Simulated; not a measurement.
# Ba2ZnBi2: one candidate structure, part 3 of 3

Aim: relax Ba2ZnBi2 from this start, ThCr2Si2 type (I4/mmm, No. 139), and see where it ends.

DFT PBE, scalar-relativistic, plane waves, PAW.

**6. Second relaxation, mesh chosen anew**

File input.yaml:

```yaml
crystal:
  lattice:
    - [-3.4321803355, 3.4321803355, 7.0057012741]
    - [3.4321803355, -3.4321803355, 7.0057012741]
    - [3.4321803355, 3.4321803355, -7.0057012741]
  atoms:
    - { symbol: Ba, position: [0.25, 0.75, 0.5] }
    - { symbol: Ba, position: [0.75, 0.25, 0.5] }
    - { symbol: Zn, position: [0.0, 0.0, 0.0] }
    - { symbol: Bi, position: [0.8146887594, 0.8146887594, 0.0] }
    - { symbol: Bi, position: [0.1853112406, 0.1853112406, 0.0] }
basis:
  ecutwfc: 420
kpoints:
  mp_grid: { grid: [6, 6, 6] }
hamiltonian:
  xc: pbe
scf:
  occupations: { method: gaussian, width: 0.02 }
output:
  forces: true
  stress: true
  eigenvalues: true
relax:
  adjacent_minimum: "off"
  f_tol: 0.01
  max_steps: 80
  cell: { stress_tol: 0.05 }
```

The run is started by

```
> dft run input.yaml --threads 1 --pin off --max-ram 2560MiB --backend cpu --events-out ev --progress --plain --runs-dir out
```

Output, cut to the lines that bear on the results:

```text
Warning: RAYON_NUM_THREADS=1 ignored (pool sized by the plan → 1); use --threads N
[...]
Pseudopotentials: kind: paw
Pseudopotential: Ba, paw, valence charge 10, recommended cutoff 420 eV (normal), Ba.paw
Pseudopotential: Zn, paw, valence charge 12, recommended cutoff 420 eV (normal), Zn.paw
Pseudopotential: Bi, paw, valence charge 15, recommended cutoff 420 eV (normal), Bi.paw
Functional definition: PBE
[...]
Crystal: 5 atoms, lattice volume = 330.105 Å³
[...]
  cell:  # Å, volume = 330.1048 Å³
    - [-3.4321803355, 3.4321803355, 7.0057012741]
    - [3.4321803355, -3.4321803355, 7.0057012741]
    - [3.4321803355, 3.4321803355, -7.0057012741]
  atoms:
    - { symbol: Ba, position: [0.25, 0.75, 0.49999999999999994] }
    - { symbol: Ba, position: [0.75, 0.25, 0.49999999999999994] }
    - { symbol: Zn, position: [0.0, 0.0, 0.0] }
    - { symbol: Bi, position: [0.8146887594, 0.8146887594, 0.0] }
    - { symbol: Bi, position: [0.1853112406, 0.1853112406, 0.0] }
```

Run time: 53 s. Hardware: 1 thread of Arm Neoverse V1, shared host; peak memory 0.74 GiB.

Relaxation path:

```
step  energy from step 1 (eV/cell)  largest force component (eV/Å)  pressure (GPa)  volume (Å³)
   1                        0.0000                          0.0028            0.00       330.10
   2                        0.0000                          0.0028            0.00       330.10
```

Step 1 is the start. Step 2 repeats the geometry before it on a plane-wave basis chosen anew for that cell, so its energy need not be comparable with the rows above.

Lengths and angles in the start's conventional setting:

|  | before | after | change |
| --- | --- | --- | --- |
| a (Å) | 6.864 | 6.864 | 0.0 % |
| b (Å) | 6.864 | 6.864 | 0.0 % |
| c (Å) | 14.011 | 14.011 | 0.0 % |
| volume (Å³/atom) | 66.02 | 66.02 | 0.0 % |
| shortest distance (Å) | 2.596 | 2.596 | 0.0 % |
| space group (0.01 Å) | I4/mmm | I4/mmm | same |

Forces and stress were held to the start's 16 operations: a distortion of lower symmetry was not tested.

**7. Results**

This closing draws on all 3 parts. Changes of volume or cell count from the first structure of part 1.

Formation energies count from the elements, computed with the same settings in runs not shown here.

```
                          quantity                                                                       value
               cell (conventional)  a = 6.864 Å, b = 6.864 Å, c = 14.011 Å, α = 90.00°, β = 90.00°, γ = 90.00°
                       space group                                                            I4/mmm (No. 139)
                            volume                                                               66.02 Å³/atom
                   gap on the mesh                                                                     0.99 eV
formation energy from the elements                                                              -0.478 eV/atom
```

What this shows: The space group stayed I4/mmm, and from the first guess the volume went from 36.63 to 66.02 Å³/atom. With -0.48 eV/atom it lies under the elements, which doesn't yet make it stable against other compounds of them. These runs have no spin-orbit coupling; with Bi it would split and shift bands.

The gaps are Kohn-Sham values of a semilocal functional, not quasiparticle or optical gaps. Such gaps usually fall short of the measured ones; spin-orbit coupling, left out here, narrows gaps with Bi, so the two errors partly cancel.
